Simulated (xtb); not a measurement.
**BSiNH7O− (SMILES N[BH2-]O[SiH3]) at GFN2-xTB**

Aim: the vertical ionisation energy of BSiNH7O− at GFN2-xTB, from 2 runs. 

Program for the calculation: xtb 6.7.1.

3 further runs of the same task are left out: 3 set aside as unsound or not needed.

### 1 Starting point

BSiNH7O−: 11 atoms, total charge -1, spin state singlet. As SMILES, `N[BH2-]O[SiH3]`. Geometry: relaxed at GFN2-xTB. This is one conformer, not always the lowest.

Bond lengths: N1–B2 1.527 Å, B2–O3 1.532 Å, O3–Si4 1.554 Å, N1–H5 1.016 Å, N1–H6 1.016 Å, B2–H7 1.215 Å, B2–H8 1.215 Å, Si4–H9 1.487 Å, Si4–H10 1.487 Å, Si4–H11 1.485 Å. Some angles: N1–B2–O3 108.5°, B2–O3–Si4 141.9°, N1–B2–H7 110.2°, N1–B2–H8 110.2°, O3–B2–H7 107.7°, O3–B2–H8 107.7°, B2–N1–H5 109.5°, B2–N1–H6 109.5°, O3–Si4–H9 116.3°, O3–Si4–H10 116.3°.

### 2 Energy and forces at GFN2-xTB

coord reads:

```
$coord angs
    -1.4952800     1.5862000     0.3999000  N
    -0.0791500     1.0238500     0.5072600  B
    -0.0453300    -0.3413600    -0.1878700  O
     0.9120600    -1.5174800    -0.5279100  Si
    -1.7588400     1.6570100    -0.5783900  H
    -2.1520100     0.9326800     0.8159800  H
     0.2181700     0.8529200     1.6727500  H
     0.7066400     1.7510300    -0.0669500  H
     1.5112000    -2.2351800     0.6290000  H
     2.0771200    -1.1910500    -1.3928900  H
     0.1054100    -2.5186200    -1.2708600  H
$end
```

Run with:

```
$ xtb coord --chrg -1 --grad --parallel 1 > out.txt
```

The program printed:

```text
* xtb version 6.7.1
[...]
          :  # basis functions                  29          :
[...]
          :  # electrons                        26          :
[...]
          :  Hamiltonian                  GFN2-xTB          :
[...]
          :  net charge                         -1          :
          :  unpaired electrons                  0          :
[...]
   *** convergence criteria satisfied after 12 iterations ***
[...]
         ::                     SUMMARY                     ::
         :::::::::::::::::::::::::::::::::::::::::::::::::::::
         :: total energy             -13.824915713373 Eh    ::
         :: gradient norm              0.000644487682 Eh/a0 ::
         :: HOMO-LUMO gap              5.244908053801 eV    ::
         ::.................................................::
         :: SCC energy               -13.935172522306 Eh    ::
         :: -> isotropic ES            0.190940906872 Eh    ::
         :: -> anisotropic ES          0.008754205449 Eh    ::
         :: -> anisotropic XC          0.004077161638 Eh    ::
         :: -> dispersion             -0.007926317438 Eh    ::
         :: repulsion energy           0.110256808933 Eh    ::
         :: add. restraining           0.000000000000 Eh    ::
         :: total charge              -1.000000000000 e     ::
         :::::::::::::::::::::::::::::::::::::::::::::::::::::
[...]
        13        2.0000           -0.1669759              -4.5436 (HOMO)
        14                          0.0257709               0.7013 (LUMO)
[...]
     #   Z          covCN         q      C6AA      α(0)
     1   7 N        2.554    -0.470    32.414     8.455
     2   5 B        3.450     0.343    16.347     6.732
     3   8 O        1.537    -0.463    22.193     6.355
     4  14 Si       3.517     0.465   100.842    19.397
     5   1 H        0.860     0.087     1.923     2.172
     6   1 H        0.860     0.087     1.922     2.172
     7   1 H        0.918    -0.248    15.305     6.119
     8   1 H        0.918    -0.249    15.314     6.121
     9   1 H        0.911    -0.179     9.368     4.788
    10   1 H        0.911    -0.179     9.364     4.787
    11   1 H        0.912    -0.195    10.415     5.048
[...]
molecular dipole:
                 x           y           z       tot (Debye)
 q only:       -0.212      -0.492      -0.315
   full:       -0.324      -0.778      -0.496       2.486
molecular quadrupole (traceless):
[...]
          | TOTAL ENERGY              -13.824915713373 Eh   |
          | GRADIENT NORM               0.000644487682 Eh/α |
          | HOMO-LUMO GAP               5.244908053801 eV   |
           -------------------------------------------------
[...]
```

Standard error:

```text
normal termination of xtb
```

It took 0.075 s on 1 thread of Intel Xeon Platinum 8259CL at 2.50GHz (Skylake/Cascade Lake), shared host.

### 3 Doublet neutral BSiNH7O

.CHRG reads:

```
0
```

.UHF reads:

```
1
```

geom.xyz reads:

```xyz
11
start
N     -1.49528000     1.58620000     0.39990000
B     -0.07915000     1.02385000     0.50726000
O     -0.04533000    -0.34136000    -0.18787000
Si     0.91206000    -1.51748000    -0.52791000
H     -1.75884000     1.65701000    -0.57839000
H     -2.15201000     0.93268000     0.81598000
H      0.21817000     0.85292000     1.67275000
H      0.70664000     1.75103000    -0.06695000
H      1.51120000    -2.23518000     0.62900000
H      2.07712000    -1.19105000    -1.39289000
H      0.10541000    -2.51862000    -1.27086000
```

Run with:

```
$ xtb geom.xyz --gfn2 --grad > xtb.out 2> xtb.err
```

The program printed:

```text
* xtb version 6.7.1
[...]
          :  # basis functions                  29          :
[...]
          :  # electrons                        25          :
[...]
          :  Hamiltonian                  GFN2-xTB          :
[...]
          :  net charge                          0          :
          :  unpaired electrons                  1          :
[...]
   *** convergence criteria satisfied after 20 iterations ***
[...]
         ::                     SUMMARY                     ::
         :::::::::::::::::::::::::::::::::::::::::::::::::::::
         :: total energy             -13.537642333362 Eh    ::
         :: gradient norm              0.070019931230 Eh/a0 ::
         :: HOMO-LUMO gap              6.459736891700 eV    ::
         ::.................................................::
         :: SCC energy               -13.647899142295 Eh    ::
         :: -> isotropic ES            0.061811665565 Eh    ::
         :: -> anisotropic ES          0.005608290705 Eh    ::
         :: -> anisotropic XC          0.005292898983 Eh    ::
         :: -> dispersion             -0.005220984013 Eh    ::
         :: repulsion energy           0.110256808933 Eh    ::
         :: add. restraining           0.000000000000 Eh    ::
         :: total charge              -0.000000000000 e     ::
         :::::::::::::::::::::::::::::::::::::::::::::::::::::
[...]
        13        1.2654           -0.3931317             -10.6977 (HOMO)
        14                         -0.1557408              -4.2379 (LUMO)
[...]
     #   Z          covCN         q      C6AA      α(0)
     1   7 N        2.554    -0.359    29.273     8.035
     2   5 B        3.450     0.282    17.127     6.890
     3   8 O        1.537    -0.392    20.773     6.148
     4  14 Si       3.517     0.489   100.235    19.338
     5   1 H        0.860     0.163     1.314     1.796
     6   1 H        0.860     0.163     1.316     1.797
     7   1 H        0.918    -0.025     3.535     2.941
     8   1 H        0.918    -0.026     3.549     2.946
     9   1 H        0.911    -0.089     5.202     3.568
    10   1 H        0.911    -0.089     5.198     3.566
    11   1 H        0.912    -0.118     6.240     3.908
[...]
molecular dipole:
                 x           y           z       tot (Debye)
 q only:       -0.030       0.130       0.058
   full:       -0.182      -0.070      -0.088       0.545
molecular quadrupole (traceless):
[...]
          | TOTAL ENERGY              -13.537642333362 Eh   |
          | GRADIENT NORM               0.070019931230 Eh/α |
          | HOMO-LUMO GAP               6.459736891700 eV   |
           -------------------------------------------------
[...]
```

Standard error:

```text
normal termination of xtb
```

It took 0.056 s on 1 thread of Intel Xeon Platinum 8259CL at 2.50GHz (Skylake/Cascade Lake), shared host.

### 4 What came out

Level: GFN2-xTB.

| quantity | value |
| --- | --- |
| singlet BSiNH7O−: total energy | -13.82492 Eh |
| singlet BSiNH7O−: HOMO energy | -4.54 eV |
| singlet BSiNH7O−: LUMO energy | 0.70 eV |
| singlet BSiNH7O−: HOMO–LUMO gap | 5.24 eV |
| singlet BSiNH7O−: dispersion energy | -20.81 kJ/mol |
| singlet BSiNH7O−: largest force on an atom | 0.019 eV/Å |
| singlet BSiNH7O−: mean polarisability (D4 model) | 72.1 bohr³ |
| doublet neutral BSiNH7O: total energy | -13.53764 Eh |
| doublet neutral BSiNH7O: dipole moment | 0.55 D |
| doublet neutral BSiNH7O: HOMO energy (partly filled) | -10.70 eV |
| doublet neutral BSiNH7O: LUMO energy | -4.24 eV |
| doublet neutral BSiNH7O: dispersion energy | -13.71 kJ/mol |
| doublet neutral BSiNH7O: largest force on an atom | 2.371 eV/Å |
| doublet neutral BSiNH7O: mean polarisability (D4 model) | 60.9 bohr³ |
| vertical detachment energy (to the doublet neutral) | 7.817 eV |

What this shows: Removing an electron at fixed nuclei costs 7.82 eV (754 kJ/mol). No empirical shift is applied, and without it xTB methods put this difference several eV too high. Mulliken charges (doublet neutral BSiNH7O) run from -0.39 on O3 to +0.49 on Si4.
